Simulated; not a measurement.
**A two-dimensional sheet of TeWSe of the 1T type: a line through a two-coordinate scan**

Aim: follow the energy of a two-dimensional sheet of TeWSe of the 1T type (3 atoms in the cell) along one coordinate, lattice constant a of the sheet (both vectors scaled alike), with the other held at thickness: height of Se2 above Te3, all heights scaled alike = 3.393 Å.

Computed with an electronic-structure code (DFT PBE+D3(BJ), scalar-relativistic, plane waves, PAW, unless a step's input says otherwise).

18 further runs of the same task are left out: 18 set aside as unsound or not needed.

### Step 1. The structure to begin with

It takes space group P3m1 (No. 156, trigonal). Conventional cell: a = 3.174 Å, b = 3.174 Å, c = 32.000 Å, α = 90.00°, β = 90.00°, γ = 120.00°. Around W (site symmetry 3m) lie 3 Se at 2.40 Å and 3 Te at 2.60 Å. Around Se (site symmetry 3m) lie 3 W at 2.40 Å. Te (site symmetry 3m) is surrounded by 3 W at 2.60 Å.

Coordinates:

```
CELL_PARAMETERS angstrom
3.17400 0.00000 0.00000
-1.58700 2.74876 0.00000
0.00000 0.00000 32.00000
ATOMIC_POSITIONS crystal
W 0.00000 0.00000 0.50303
Se 0.33333 0.66667 0.55134
Te 0.66667 0.33333 0.44530
```

This is the geometry of the first run shown, built on a cell relaxed beforehand with the same method.

### Step 2. The scan

Atoms count from 1 in the order of the input.

The lattice constant and the thickness of a sheet are varied, nothing relaxed.

First coordinate, lattice constant a of the sheet (both vectors scaled alike): 7 values from 3.174 to 3.508 Å. Second coordinate, thickness: height of Se2 above Te3, all heights scaled alike: 7 values from 3.393 to 3.865 Å.

Nothing else is relaxed. Points are written as (first, second).

### Step 3. Grid point (3.174 Å, 3.393 Å)

The sheet is isolated along c: the input cuts the Coulomb interaction between periodic copies.

input.yaml reads:

```yaml
crystal:
  lattice:
    - [3.174, 0.0, 0.0]
    - [-1.587, 2.7487646316, 0.0]
    - [0.0, 0.0, 32.0]
  atoms:
    - { symbol: W, position: [0.0, 0.0, 0.5030311486] }
    - { symbol: Se, position: [0.3333333333, 0.6666666667, 0.5513359832] }
    - { symbol: Te, position: [0.6666666667, 0.3333333333, 0.4453047332] }
  periodic: [true, true, false]
basis:
  ecutwfc: 420
kpoints:
  mp_grid: { grid: [12, 12, 1] }
hamiltonian:
  xc: pbe
  dispersion: d3bj
scf:
  occupations: { method: gaussian, width: 0.01 }
output:
  forces: true
  stress: true
  eigenvalues: true
```

Started as:

```console
> dft run input.yaml --threads 1 --pin off --max-ram 3072MiB --backend cpu --events-out ev --progress --plain --runs-dir out
```

The program printed:

```text
Warning: RAYON_NUM_THREADS=1 ignored (pool sized by the plan → 1); use --threads N
Engine: dft, aarch64-unknown-linux-gnu
Pseudopotentials: kind: paw
Pseudopotential: W, paw, valence charge 14, recommended cutoff 420 eV (normal), W.paw
Pseudopotential: Se, paw, valence charge 16, recommended cutoff 420 eV (normal), Se.paw
Pseudopotential: Te, paw, valence charge 16, recommended cutoff 420 eV (normal), Te.paw
Functional definition: PBE
  parameter kappa = 0.804
  parameter beta = 0.06672455060314922
  exchange = pbe_x(kappa = kappa, mu = beta*pi^2/3)
  correlation = pbe_c(beta = beta)
Crystal: 3 atoms, lattice volume = 279.187 Å³
Basis set: ecut = 420 eV, 5471 PW (Γ), exchange–correlation on 48×48×432 points (8 copies of the dense FFT grid, shifted against one another)
Bands: 28, of which v1, the nominal top of the filled ones, is band 23 counted from 1 (22 counted from 0)
Symmetry: 6 space group operations
Space group: P3m1 (ITA 156), of the structure as read, at distance tolerance 6.5e-5 Å
k-points: 19 of 144 (time reversal used)
Non-local potential: W, projectors of the file, l = 0: 3, l = 1: 2, l = 2: 2, l = 3: 1
Non-local potential: Se, projectors of the file, l = 0: 2, l = 1: 2, l = 2: 3, l = 3: 1
Non-local potential: Te, projectors of the file, l = 0: 2, l = 1: 2, l = 2: 2, l = 3: 2
PAW form: soft (Blöchl's): semilocal exchange-correlation on the pseudo side does not see the compensation charge
PAW one-centre angular grid: W, 590 points (default); XC on 64 Gauss nodes
PAW one-centre angular grid: Se, 590 points (default); XC on 64 Gauss nodes
PAW one-centre angular grid: Te, 590 points (default); XC on 64 Gauss nodes
Initial density: superposition of atomic densities (neutral atoms: chi_scale 0, normalization atom), corrected by the library's trained network
Initial wavefunctions: pseudopotential atomic-orbital guess
Functional: x = pbe(κ = 0.804, μ = 0.2195149727645171), c = pbe(β = 0.06672455060314922)
SCF iter   1: F=—  HF=-22834.364422 eV  |F-HF|=—  |Δ(HF+E_count)|=         —  Δρ=2.24e-3  dr2=5.92e-2  ethr=1.77e-3  ⟨swp⟩=16.5  Hψ=4214  notcnv=0
preconditioner: auto → Resta (q_TF=auto, 2.020 Å⁻¹)  ε∞=2.1  [insulator: Δε(μ)=0.274 eV  Ē_g=9.143 eV  σ=0.010 eV  W_gap=1.00  n_scr=20 (ndim 8)  ℏωp=9.4 eV  f_vac=0.766  D(μ)=0.00/eV (n_scr^D=0)  ε∞_Penn≈2.1  vacuum switching on, ρ_ref=6.1e-3 e/Å³]
SCF iter   2: F=—  HF=-22834.377967 eV  |F-HF|=—  |Δ(HF+E_count)|=   1.35e-2  Δρ=2.35e-3  dr2=2.28e-1  ethr=1.29e-4  ⟨swp⟩=5.9  Hψ=1598  notcnv=0  defer=19
SCF iter   3: F=—  HF=-22834.361239 eV  |F-HF|=—  |Δ(HF+E_count)|=   1.67e-2  Δρ=9.06e-4  dr2=1.12e-2  ethr=1.29e-4  ⟨swp⟩=4.8  Hψ=1016  notcnv=0  defer=20
SCF iter   4: F=—  HF=-22834.361467 eV  |F-HF|=—  |Δ(HF+E_count)|=   2.28e-4  Δρ=6.19e-4  dr2=4.31e-3  ethr=2.43e-5  ⟨swp⟩=4.4  Hψ=1048  notcnv=0  defer=19
SCF iter   5: F=—  HF=-22834.361001 eV  |F-HF|=—  |Δ(HF+E_count)|=   4.66e-4  Δρ=1.47e-4  dr2=7.69e-5  ethr=9.38e-6  ⟨swp⟩=4.3  Hψ=1008  notcnv=0  defer=19
SCF iter   6: F=—  HF=-22834.361010 eV  |F-HF|=—  |Δ(HF+E_count)|=   8.84e-6  Δρ=5.20e-5  dr2=2.78e-5  ethr=1.67e-7  ⟨swp⟩=4.1  Hψ=1288  notcnv=0  defer=19
SCF iter   7: F=—  HF=-22834.361007 eV  |F-HF|=—  |Δ(HF+E_count)|=   2.69e-6  Δρ=2.33e-5  dr2=2.44e-6  ethr=6.04e-8  ⟨swp⟩=2.8  Hψ=767  notcnv=0  defer=19
SCF iter   8: F=—  HF=-22834.361007 eV  |F-HF|=—  |Δ(HF+E_count)|=   2.30e-7  Δρ=6.01e-6  dr2=2.48e-7  ethr=5.30e-9  ⟨swp⟩=3.7  Hψ=1230  notcnv=0  defer=19
SCF iter   9: F=-22834.361007 eV  HF=-22834.361007 eV  |F-HF|=5.05e-9  |Δ(HF+E_count)|=   8.27e-8  Δρ=1.11e-6  dr2=2.62e-9  ethr=2.17e-10  ⟨swp⟩=20.4  Hψ=3425  notcnv=0
SCF 1 converged in 9 iterations: F = -22834.361007 eV  dr2 = 2.62e-9
SCF converged after 9 iterations
Free energy (F): -22834.361007 eV
Harris-Foulkes:  -22834.361007 eV  (|F-HF|=5.05e-9)
Internal energy: -22834.361007 eV  (E = F + TS)
E sigma→0 (E₀):  -22834.361007 eV
Fermi energy:    -4.041335 eV
--- Per-component energies (eV) ---
  E_band       = -1540.129224
  E_kinetic    = 766.865519
  E_local      = -141428.628439  (includes V_loc(G=0)·N_el)
  E_nonlocal   = -903.260900
  E_hartree    = 70381.101600
  E_xc         = -501.847006
  E_vxc        = -449.704856  (∫ρ·V_xc dr)
  E_paw        = -15137.635090  (= ΣΔE_a)
  E_vpaw       = -287.599308  (= ΣTr[D̂ρ^β])
  E_aug_tail   = -0.000843  (compensation charges beyond the density's cutoff)
  E_ewald      = 63990.314728
  E_disp       = -1.270576  (pairwise vdW)
  E_smearing   = -0.000000  (= −TS)
  E_closure    = -0.000000  (closes the sum)
  Σ components = -22834.361007   (vs F -22834.361007, Δ=0.00e0)
--- Forces (eV/Å), atoms counted from 1 ---
  atom   1  W      0.00000000     0.00000000    -0.25326757
  atom   2  Se     0.00000000     0.00000000     3.71537033
  atom   3  Te     0.00000000    -0.00000000    -3.46210837
  max |Σ_I F_I| component: 5.62e-6 eV/Å
--- 2D stress c σ (N/m, compression-positive) ---
       17.896615      -0.000000       0.000000
       -0.000000      17.896615       0.000000
        0.000000       0.000000       0.000000
  P = ½ c Tr σ = 17.8966 N/m
--- Band table (eV; the first three rows and the last of 19) ---
  k-point 0: bands = ["-78.3656", "-52.4741", "-52.4741", "-52.4361", "-52.4361", "-52.4167", "-42.8365", "-42.6499", "-42.6499", "-41.8032", "-41.8032", "-41.7277", "-41.7013", "-41.7013", "-20.1450", "-18.5288", "-11.7429", "-8.0301", "-7.6832", "-7.6832", "-5.5477", "-4.8679", "-4.8679", "-2.4378", "-2.4378", "-1.0380 (-1.0387°)", "-0.1787", "0.1894"]
  k-point 1: bands = ["-78.3644", "-52.4741", "-52.4736", "-52.4362", "-52.4361", "-52.4165", "-42.8375", "-42.6719", "-42.6559", "-41.8038", "-41.7996", "-41.7242", "-41.7004", "-41.7003", "-20.0127", "-18.4470", "-11.5760", "-8.5654", "-7.6119", "-7.3429", "-5.6307", "-5.1515", "-5.0866", "-2.7636", "-2.2770", "-0.8782 (-0.8790°)", "-0.1024", "0.1605"]
  k-point 2: bands = ["-78.3610", "-52.4741", "-52.4723", "-52.4368", "-52.4363", "-52.4158", "-42.8417", "-42.7312", "-42.6724", "-41.8050", "-41.7896", "-41.7145", "-41.6981", "-41.6967", "-19.6384", "-18.1994", "-11.1043", "-9.2705", "-7.4858", "-7.2911", "-6.4470", "-5.4282", "-5.3930", "-3.2058", "-2.1211", "-1.1151 (-1.1151°)", "-0.3932", "0.3389"]
  k-point 18: bands = ["-78.3448", "-52.4708", "-52.4692", "-52.4391", "-52.4373", "-52.4129", "-42.9212", "-42.8747", "-42.8328", "-41.7801", "-41.7653", "-41.6984", "-41.6699", "-41.6648", "-17.6775", "-15.4371", "-10.8729", "-10.5868", "-10.5154", "-8.7392", "-8.1827", "-7.8949", "-4.1864", "-3.4229", "-2.9571", "-0.2622", "-0.0983", "0.1441"]
  ° read free of the cell's end (the report's vacuum.weakly_bound_levels)
```

It took 16 s on 1 thread of Arm Neoverse V2, shared host; peak memory 0.5 GiB.

This gives gap on the mesh 0.29 eV (a mesh can miss band crossings, so it may be none).

### Step 4. Grid point (3.230 Å, 3.393 Å)

Edit input.yaml of step 3 so:

```diff
@@ -2,4 +2,4 @@
   lattice:
-    - [3.174, 0.0, 0.0]
-    - [-1.587, 2.7487646316, 0.0]
+    - [3.23, 0.0, 0.0]
+    - [-1.615, 2.7972620542, 0.0]
     - [0.0, 0.0, 32.0]
```

Started as:

```console
> dft run input.yaml --threads 1 --pin off --max-ram 3072MiB --backend cpu --events-out ev --progress --plain --runs-dir out
```

The program printed:

```text
[... 37 lines left out ...]
SCF 1 converged in 9 iterations: F = -22834.657918 eV  dr2 = 8.68e-9
SCF converged after 9 iterations
Free energy (F): -22834.657918 eV
Harris-Foulkes:  -22834.657918 eV  (|F-HF|=2.30e-9)
Internal energy: -22834.657918 eV  (E = F + TS)
E sigma→0 (E₀):  -22834.657918 eV
Fermi energy:    -4.023060 eV
--- Per-component energies (eV) ---
  E_band       = -1539.337043
  E_kinetic    = 763.303575
  E_local      = -136777.082427  (includes V_loc(G=0)·N_el)
  E_nonlocal   = -903.374625
  E_hartree    = 68056.682168
  E_xc         = -500.495571
  E_vxc        = -447.911037  (∫ρ·V_xc dr)
  E_paw        = -15137.549353  (= ΣΔE_a)
  E_vpaw       = -287.632901  (= ΣTr[D̂ρ^β])
  E_aug_tail   = -0.000850  (compensation charges beyond the density's cutoff)
  E_ewald      = 61665.085051
  E_disp       = -1.225885  (pairwise vdW)
  E_smearing   = -0.000000  (= −TS)
  E_closure    = -0.000000  (closes the sum)
  Σ components = -22834.657918   (vs F -22834.657918, Δ=0.00e0)
--- Forces (eV/Å), atoms counted from 1 ---
  atom   1  W     -0.00000000     0.00000000    -0.13428279
  atom   2  Se     0.00000000     0.00000000     3.01734963
  atom   3  Te    -0.00000000    -0.00000000    -2.88310740
  max |Σ_I F_I| component: 4.06e-5 eV/Å
--- 2D stress c σ (N/m, compression-positive) ---
       12.897154       0.000000       0.000000
        0.000000      12.897154       0.000000
        0.000000       0.000000       0.000000
  P = ½ c Tr σ = 12.8972 N/m
--- Band table (eV; the first three rows and the last of 19) ---
  k-point 0: bands = ["-78.4723", "-52.4771", "-52.4771", "-52.4413", "-52.4413", "-52.4226", "-42.8750", "-42.7569", "-42.7569", "-41.7848", "-41.7848", "-41.7043", "-41.6908", "-41.6908", "-19.9039", "-18.2954", "-11.5341", "-7.8650", "-7.7261", "-7.7261", "-5.4070", "-4.9248", "-4.9248", "-2.7277", "-2.7277", "-1.0142 (-1.0149°)", "-0.1915", "0.1995"]
  k-point 1: bands = ["-78.4714", "-52.4771", "-52.4767", "-52.4415", "-52.4414", "-52.4225", "-42.8762", "-42.7748", "-42.7619", "-41.7849", "-41.7817", "-41.7017", "-41.6901", "-41.6897", "-19.7817", "-18.2174", "-11.3770", "-8.4833", "-7.6621", "-7.2785", "-5.5516", "-5.1745", "-5.1446", "-3.0019", "-2.5585", "-0.8569 (-0.8577°)", "-0.2633", "0.0416"]
  k-point 2: bands = ["-78.4688", "-52.4771", "-52.4756", "-52.4418", "-52.4415", "-52.4219", "-42.8824", "-42.8211", "-42.7757", "-41.7853", "-41.7732", "-41.6950", "-41.6884", "-41.6860", "-19.4367", "-17.9810", "-10.9321", "-9.1767", "-7.5475", "-7.2105", "-6.4624", "-5.4914", "-5.3418", "-3.3360", "-2.3759", "-1.2758 (-1.2758°)", "-0.3976", "0.0789"]
  k-point 18: bands = ["-78.4563", "-52.4744", "-52.4731", "-52.4438", "-52.4423", "-52.4195", "-42.9822", "-42.9433", "-42.8704", "-41.7648", "-41.7509", "-41.6875", "-41.6636", "-41.6580", "-17.6573", "-15.4496", "-10.7030", "-10.4017", "-10.3386", "-8.6179", "-8.1498", "-7.8845", "-4.1143", "-3.4541", "-3.1657", "-0.5322", "-0.2657", "0.0997"]
  ° read free of the cell's end (the report's vacuum.weakly_bound_levels)
```

It took 15 s on 1 thread of Arm Neoverse V2, shared host; peak memory 0.51 GiB.

From the log: gap on the mesh 0.18 eV (a mesh can miss band crossings, so it may be none).

### Step 5. Point (3.286 Å, 3.393 Å)

Edit input.yaml of step 4 so:

```diff
@@ -2,4 +2,4 @@
   lattice:
-    - [3.23, 0.0, 0.0]
-    - [-1.615, 2.7972620542, 0.0]
+    - [3.286, 0.0, 0.0]
+    - [-1.643, 2.8457594768, 0.0]
     - [0.0, 0.0, 32.0]
```

Started as:

```console
> dft run input.yaml --threads 1 --pin off --max-ram 3072MiB --backend cpu --events-out ev --progress --plain --runs-dir out
```

The program printed:

```text
Warning: RAYON_NUM_THREADS=1 ignored (pool sized by the plan → 1); use --threads N
Engine: dft, aarch64-unknown-linux-gnu
Pseudopotentials: kind: paw
Pseudopotential: W, paw, valence charge 14, recommended cutoff 420 eV (normal), W.paw
Pseudopotential: Se, paw, valence charge 16, recommended cutoff 420 eV (normal), Se.paw
Pseudopotential: Te, paw, valence charge 16, recommended cutoff 420 eV (normal), Te.paw
Functional definition: PBE
  parameter kappa = 0.804
  parameter beta = 0.06672455060314922
  exchange = pbe_x(kappa = kappa, mu = beta*pi^2/3)
  correlation = pbe_c(beta = beta)
Crystal: 3 atoms, lattice volume = 299.237 Å³
Basis set: ecut = 420 eV, 5951 PW (Γ), exchange–correlation on 48×48×432 points (8 copies of the dense FFT grid, shifted against one another)
Bands: 28, of which v1, the nominal top of the filled ones, is band 23 counted from 1 (22 counted from 0)
Symmetry: 6 space group operations
Space group: P3m1 (ITA 156), of the structure as read, at distance tolerance 6.7e-5 Å
k-points: 19 of 144 (time reversal used)
Non-local potential: W, projectors of the file, l = 0: 3, l = 1: 2, l = 2: 2, l = 3: 1
Non-local potential: Se, projectors of the file, l = 0: 2, l = 1: 2, l = 2: 3, l = 3: 1
Non-local potential: Te, projectors of the file, l = 0: 2, l = 1: 2, l = 2: 2, l = 3: 2
PAW form: soft (Blöchl's): semilocal exchange-correlation on the pseudo side does not see the compensation charge
PAW one-centre angular grid: W, 590 points (default); XC on 64 Gauss nodes
PAW one-centre angular grid: Se, 590 points (default); XC on 64 Gauss nodes
PAW one-centre angular grid: Te, 590 points (default); XC on 64 Gauss nodes
Initial density: superposition of atomic densities (neutral atoms: chi_scale 0, normalization atom), corrected by the library's trained network
Initial wavefunctions: pseudopotential atomic-orbital guess
Functional: x = pbe(κ = 0.804, μ = 0.2195149727645171), c = pbe(β = 0.06672455060314922)
SCF iter   1: F=—  HF=-22834.868741 eV  |F-HF|=—  |Δ(HF+E_count)|=         —  Δρ=1.83e-3  dr2=2.11e-2  ethr=1.77e-3  ⟨swp⟩=16.4  Hψ=4133  notcnv=0
preconditioner: auto → Resta (q_TF=auto, 1.997 Å⁻¹)  ε∞=2.1  [insulator: Δε(μ)=0.088 eV  Ē_g=8.706 eV  σ=0.010 eV  W_gap=1.00  n_scr=20 (ndim 8)  ℏωp=9.1 eV  f_vac=0.768  D(μ)=0.00/eV (n_scr^D=0)  ε∞_Penn≈2.1  vacuum switching on, ρ_ref=5.5e-3 e/Å³]
SCF iter   2: F=—  HF=-22834.872239 eV  |F-HF|=—  |Δ(HF+E_count)|=   3.50e-3  Δρ=1.42e-3  dr2=4.47e-2  ethr=4.58e-5  ⟨swp⟩=5.3  Hψ=1630  notcnv=0  defer=18
SCF iter   3: F=—  HF=-22834.869983 eV  |F-HF|=—  |Δ(HF+E_count)|=   2.26e-3  Δρ=7.97e-4  dr2=1.53e-2  ethr=4.58e-5  ⟨swp⟩=4.4  Hψ=946  notcnv=0  defer=19
SCF iter   4: F=—  HF=-22834.869816 eV  |F-HF|=—  |Δ(HF+E_count)|=   1.68e-4  Δρ=5.74e-4  dr2=3.36e-3  ethr=3.33e-5  ⟨swp⟩=3.6  Hψ=883  notcnv=0  defer=18
SCF iter   5: F=—  HF=-22834.869541 eV  |F-HF|=—  |Δ(HF+E_count)|=   2.74e-4  Δρ=1.67e-4  dr2=1.50e-4  ethr=7.31e-6  ⟨swp⟩=4.2  Hψ=931  notcnv=0  defer=18
SCF iter   6: F=—  HF=-22834.869568 eV  |F-HF|=—  |Δ(HF+E_count)|=   2.72e-5  Δρ=5.40e-5  dr2=3.75e-5  ethr=3.26e-7  ⟨swp⟩=3.5  Hψ=1058  notcnv=0  defer=18
SCF iter   7: F=—  HF=-22834.869551 eV  |F-HF|=—  |Δ(HF+E_count)|=   1.70e-5  Δρ=1.93e-5  dr2=3.48e-6  ethr=8.15e-8  ⟨swp⟩=2.9  Hψ=807  notcnv=0  defer=18
SCF iter   8: F=—  HF=-22834.869551 eV  |F-HF|=—  |Δ(HF+E_count)|=   1.73e-7  Δρ=6.32e-6  dr2=3.23e-7  ethr=7.58e-9  ⟨swp⟩=3.8  Hψ=1178  notcnv=0  defer=18
SCF iter   9: F=-22834.869552 eV  HF=-22834.869552 eV  |F-HF|=1.44e-9  |Δ(HF+E_count)|=   5.67e-8  Δρ=1.46e-6  dr2=5.95e-9  ethr=2.17e-10  ⟨swp⟩=18.9  Hψ=3221  notcnv=0
SCF 1 converged in 9 iterations: F = -22834.869552 eV  dr2 = 5.95e-9
SCF converged after 9 iterations
Free energy (F): -22834.869552 eV
Harris-Foulkes:  -22834.869552 eV  (|F-HF|=1.44e-9)
Internal energy: -22834.869552 eV  (E = F + TS)
E sigma→0 (E₀):  -22834.869552 eV
Fermi energy:    -4.003351 eV
--- Per-component energies (eV) ---
  E_band       = -1538.407850
  E_kinetic    = 760.016413
  E_local      = -132364.711997  (includes V_loc(G=0)·N_el)
  E_nonlocal   = -903.455292
  E_hartree    = 65851.817513
  E_xc         = -499.221292
  E_vxc        = -446.217354  (∫ρ·V_xc dr)
  E_paw        = -15137.477816  (= ΣΔE_a)
  E_vpaw       = -287.672591  (= ΣTr[D̂ρ^β])
  E_aug_tail   = -0.000876  (compensation charges beyond the density's cutoff)
  E_ewald      = 59459.347398
  E_disp       = -1.183601  (pairwise vdW)
  E_smearing   = -0.000000  (= −TS)
  E_closure    = -0.000000  (closes the sum)
  Σ components = -22834.869552   (vs F -22834.869552, Δ=0.00e0)
--- Forces (eV/Å), atoms counted from 1 ---
  atom   1  W     -0.00000000    -0.00000000    -0.04176508
  atom   2  Se     0.00000000    -0.00000000     2.37379946
  atom   3  Te    -0.00000000     0.00000000    -2.33205266
  max |Σ_I F_I| component: 1.83e-5 eV/Å
--- 2D stress c σ (N/m, compression-positive) ---
        8.695049       0.000000       0.000000
        0.000000       8.695049       0.000000
        0.000000       0.000000       0.000000
  P = ½ c Tr σ = 8.6950 N/m
--- Band table (eV; the first three rows and the last of 19) ---
  k-point 0: bands = ["-78.5702", "-52.4772", "-52.4772", "-52.4435", "-52.4435", "-52.4256", "-42.9112", "-42.8542", "-42.8542", "-41.7643", "-41.7643", "-41.6799", "-41.6761", "-41.6761", "-19.6752", "-18.0720", "-11.3291", "-7.7575", "-7.7575", "-7.7068", "-5.2766", "-4.9686", "-4.9686", "-2.9923", "-2.9923", "-0.9998 (-1.0005°)", "-0.2038", "0.2030"]
  k-point 1: bands = ["-78.5695", "-52.4772", "-52.4769", "-52.4436", "-52.4436", "-52.4255", "-42.9133", "-42.8679", "-42.8583", "-41.7643", "-41.7617", "-41.6785", "-41.6756", "-41.6746", "-19.5624", "-17.9977", "-11.1811", "-8.4108", "-7.6998", "-7.2028", "-5.5105", "-5.1910", "-5.1594", "-3.2124", "-2.8142", "-0.8438 (-0.8446°)", "-0.4730", "-0.0016"]
  k-point 2: bands = ["-78.5675", "-52.4772", "-52.4760", "-52.4439", "-52.4437", "-52.4251", "-42.9300", "-42.8945", "-42.8697", "-41.7642", "-41.7546", "-41.6757", "-41.6743", "-41.6691", "-19.2450", "-17.7724", "-10.7615", "-9.0835", "-7.5945", "-7.1331", "-6.4736", "-5.5442", "-5.2897", "-3.4449", "-2.6077", "-1.4286 (-1.4286°)", "-0.4006", "-0.1595"]
  k-point 18: bands = ["-78.5579", "-52.4749", "-52.4739", "-52.4455", "-52.4443", "-52.4231", "-43.0408", "-43.0082", "-42.9063", "-41.7474", "-41.7345", "-41.6729", "-41.6562", "-41.6427", "-17.6303", "-15.4545", "-10.5393", "-10.2200", "-10.1644", "-8.4997", "-8.1075", "-7.8647", "-4.0490", "-3.4917", "-3.3536", "-0.7859", "-0.4218", "0.0609"]
  ° read free of the cell's end (the report's vacuum.weakly_bound_levels)
```

It took 16 s on 1 thread of Arm Neoverse V2, shared host; peak memory 0.52 GiB.

Read from this run: gap on the mesh 0.09 eV (a mesh can miss band crossings, so it may be none).

(Part 1 of 2 ends here.)
